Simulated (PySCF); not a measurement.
# SbC⁻: changing the method

Aim: see what other levels and later steps give for SbC⁻.

Computed with PySCF 2.14.0. Level: method and basis as typed in the scripts.

5 further runs of the same task are left out: 2 for a known fault of the program, 3 that didn't finish.

## Step 1: Starting geometry

SbC⁻: 2 atoms, charge -1, spin multiplicity 1.

Bond lengths: Sb1–C2 2.175 Å.

## Step 2: The run that the others are compared with

input.py

```python
from pyscf import gto, scf

mol = gto.M(
    atom='Sb 0 0 0; C 0 0 2.175',
    basis='lanl2dz',
    ecp={'Sb': 'lanl2dz'},
    charge=-1,
    spin=0,
    symmetry=True,
    verbose=3,
)
mf = scf.RHF(mol)
mf.kernel()
mf.mulliken_pop()
mf.dip_moment()
print('orbital energies (hartree):', mf.mo_energy[..., max(0, mol.nelec[1]-3):mol.nelec[0]+3].round(4))
```

Run with:

```sh
> python input.py
```

Log:

```text
converged SCF energy = -42.9433959316673
 ** Mulliken pop  **
pop of  0 Sb 5s           0.50078
pop of  0 Sb 6s           1.37144
pop of  0 Sb 5px          0.52640
pop of  0 Sb 5py          0.52640
pop of  0 Sb 5pz          0.52552
pop of  0 Sb 6px          0.84829
pop of  0 Sb 6py          0.84829
pop of  0 Sb 6pz          0.25287
pop of  1 C 1s            1.99990
pop of  1 C 2s            0.89875
pop of  1 C 3s            1.01779
pop of  1 C 2px           0.31658
pop of  1 C 2py           0.31658
pop of  1 C 2pz           1.00550
pop of  1 C 3px           0.30873
pop of  1 C 3py           0.30873
pop of  1 C 3pz           0.42745
 ** Mulliken atomic charges  **
charge of    0Sb =     -0.40001
charge of    1C =     -0.59999

WARN: System has nonzero charge -1; the dipole moment is origin-dependent.
Location of origin: [0. 0. 0.]

Dipole moment(X, Y, Z, Debye):  0.00000,  0.00000, -5.29352
orbital energies (hartree): [-0.132  -0.0672 -0.0672  0.2424  0.2424  0.3225]
```

Run time: 0.57 s. Hardware: 1 thread, shared host.

In short: E(SCF) = -42.943396 Eh.

The bond length is a typed value, not an optimised one. The dipole of an ion depends on the origin.

## Step 3: SCF alone

Edit 1 changes step after the SCF: analyze → none.

input.py: that of step 2 with these lines changed.

```diff
@@ -13,3 +13,2 @@
 mf.kernel()
-mf.mulliken_pop()
 mf.dip_moment()
```

Run with:

```sh
> python input.py
```

Log:

```text
converged SCF energy = -42.9433959316673

WARN: System has nonzero charge -1; the dipole moment is origin-dependent.
Location of origin: [0. 0. 0.]

Dipole moment(X, Y, Z, Debye):  0.00000,  0.00000, -5.29352
orbital energies (hartree): [-0.132  -0.0672 -0.0672  0.2424  0.2424  0.3225]
```

It took 0.58 s on 1 thread, shared host.

This run: E(SCF) = -42.943396 Eh (no change).

## Step 4: UHF

Edit 2 changes SCF type: RHF → UHF.

input.py

```python
from pyscf import gto, scf

mol = gto.M(
    atom='Sb 0 0 0; C 0 0 2.175',
    basis='lanl2dz',
    ecp={'Sb': 'lanl2dz'},
    charge=-1,
    spin=0,
    symmetry=True,
    verbose=3,
)
mf = scf.UHF(mol)
mf.kernel()
mf.mulliken_pop()
mf.dip_moment()
print('orbital energies (hartree):', [e[max(0, n-3):n+3].round(4) for e, n in zip(mf.mo_energy, mol.nelec)])
```

Run with:

```sh
> python input.py
```

Log:

```text
converged SCF energy = -42.9433959316928  <S^2> = 8.636647e-12  2S+1 = 1
 ** Mulliken pop       alpha | beta **
pop of  0 Sb 5s        0.25039 | 0.25039
pop of  0 Sb 6s        0.68572 | 0.68572
pop of  0 Sb 5px       0.26320 | 0.26320
pop of  0 Sb 5py       0.26320 | 0.26320
pop of  0 Sb 5pz       0.26276 | 0.26276
pop of  0 Sb 6px       0.42415 | 0.42415
pop of  0 Sb 6py       0.42415 | 0.42415
pop of  0 Sb 6pz       0.12643 | 0.12644
pop of  1 C 1s        0.99995 | 0.99995
pop of  1 C 2s        0.44937 | 0.44937
pop of  1 C 3s        0.50889 | 0.50889
pop of  1 C 2px       0.15829 | 0.15829
pop of  1 C 2py       0.15829 | 0.15829
pop of  1 C 2pz       0.50276 | 0.50275
pop of  1 C 3px       0.15436 | 0.15436
pop of  1 C 3py       0.15436 | 0.15436
pop of  1 C 3pz       0.21373 | 0.21372
In total             6.00000 | 6.00000
 ** Mulliken atomic charges   ( Nelec_alpha | Nelec_beta ) **
charge of  0Sb =     -0.40002  (     2.70001      2.70001 )
charge of  1C =     -0.59998  (     3.29999      3.29999 )

WARN: System has nonzero charge -1; the dipole moment is origin-dependent.
Location of origin: [0. 0. 0.]

Dipole moment(X, Y, Z, Debye):  0.00000,  0.00000, -5.29343
orbital energies (hartree): [array([-0.132 , -0.0672, -0.0672,  0.2424,  0.2424,  0.3225]), array([-0.132 , -0.0672, -0.0672,  0.2424,  0.2424,  0.3225])]
```

Run time: 0.59 s. Hardware: 1 thread, shared host.

Result: E(SCF) = -42.943396 Eh (no change).

## Step 5: MP2

Edit 3 changes step after the SCF: analyze → mp2.

input.py: that of step 2 with these lines changed.

```diff
@@ -1,2 +1,2 @@
-from pyscf import gto, scf
+from pyscf import gto, scf, mp
 
@@ -13,3 +13,3 @@
 mf.kernel()
-mf.mulliken_pop()
+mp.MP2(mf).kernel()
 mf.dip_moment()
```

Run with:

```sh
> python input.py
```

Log:

```text
converged SCF energy = -42.9433959316673
E(RMP2) = -43.1159034904124  E_corr = -0.172507558745176
E(SCS-RMP2) = -43.1093177700346  E_corr = -0.165921838367354

WARN: System has nonzero charge -1; the dipole moment is origin-dependent.
Location of origin: [0. 0. 0.]

Dipole moment(X, Y, Z, Debye):  0.00000,  0.00000, -5.29352
orbital energies (hartree): [-0.132  -0.0672 -0.0672  0.2424  0.2424  0.3225]
```

Run time: 0.69 s. Hardware: 1 thread, shared host.

Result: E(SCF) = -42.943396 Eh (no change), E(MP2) − E(SCF) = -0.17251 Eh.

## Step 6: Tpssh (RKS)

Edit 4 changes functional: none (Hartree–Fock) → tpssh; SCF type: RHF → RKS.

input.py: that of step 2 with these lines changed.

```diff
@@ -1,2 +1,2 @@
-from pyscf import gto, scf
+from pyscf import gto, dft
 
@@ -11,3 +11,3 @@
 )
-mf = scf.RHF(mol)
+mf = dft.RKS(mol, xc='tpssh')
 mf.kernel()
```

Run with:

```sh
> python input.py
```

Log:

```text
converged SCF energy = -43.4027383329146
 ** Mulliken pop  **
pop of  0 Sb 5s           0.51485
pop of  0 Sb 6s           1.39438
pop of  0 Sb 5px          0.52191
pop of  0 Sb 5py          0.52191
pop of  0 Sb 5pz          0.59313
pop of  0 Sb 6px          0.75398
pop of  0 Sb 6py          0.75398
pop of  0 Sb 6pz          0.35484
pop of  1 C 1s            1.99908
pop of  1 C 2s            0.89270
pop of  1 C 3s            1.05961
pop of  1 C 2px           0.44204
pop of  1 C 2py           0.44204
pop of  1 C 2pz           0.87181
pop of  1 C 3px           0.28208
pop of  1 C 3py           0.28208
pop of  1 C 3pz           0.31960
 ** Mulliken atomic charges  **
charge of    0Sb =     -0.40897
charge of    1C =     -0.59103

WARN: System has nonzero charge -1; the dipole moment is origin-dependent.
Location of origin: [0. 0. 0.]

Dipole moment(X, Y, Z, Debye):  0.00000,  0.00000, -5.51991
orbital energies (hartree): [-0.0005  0.0034  0.0034  0.1181  0.1181  0.2112]
```

It took 1.5 s on 1 thread, shared host.

Outcome: E(SCF) = -43.402738 Eh.

## Step 7: MP2

Edit 5 changes step after the SCF: analyze → mp2; frozen orbitals: none → 1.

input.py: that of step 2 with these lines changed.

```diff
@@ -1,2 +1,2 @@
-from pyscf import gto, scf
+from pyscf import gto, scf, mp
 
@@ -13,3 +13,3 @@
 mf.kernel()
-mf.mulliken_pop()
+mp.MP2(mf, frozen=1).kernel()
 mf.dip_moment()
```

Run with:

```sh
> python input.py
```

Log:

```text
converged SCF energy = -42.9433959316673
E(RMP2) = -43.1151136984565  E_corr = -0.171717766789215
E(SCS-RMP2) = -43.1084637764967  E_corr = -0.165067844829388

WARN: System has nonzero charge -1; the dipole moment is origin-dependent.
Location of origin: [0. 0. 0.]

Dipole moment(X, Y, Z, Debye):  0.00000,  0.00000, -5.29352
orbital energies (hartree): [-0.132  -0.0672 -0.0672  0.2424  0.2424  0.3225]
```

Wall time 0.7 s (1 thread, shared host).

This run: E(SCF) = -42.943396 Eh (no change), E(MP2) − E(SCF) = -0.17172 Eh.

## Step 8: Comparison

```csv
run,E(SCF) (hartree),from base (eV),after the SCF
base,-42.943396,0,n/a
SCF alone,-42.943396,0.0000,n/a
UHF,-42.943396,0.0000,n/a
MP2,-42.943396,0.0000,MP2 correlation -4.694 eV
tpssh (RKS),-43.402738,not comparable,n/a
MP2,-42.943396,0.0000,"MP2 correlation -4.673 eV, core frozen"
```

Wall time on 1 thread, shared host, start-up included: base 0.57 s; SCF alone 0.58 s; UHF 0.59 s; MP2 0.69 s; tpssh (RKS) 1.5 s; MP2 0.7 s.

In words: No change of the SCF energy comes from UHF. Total energies of different functionals can't be compared with each other; differences within one functional can.
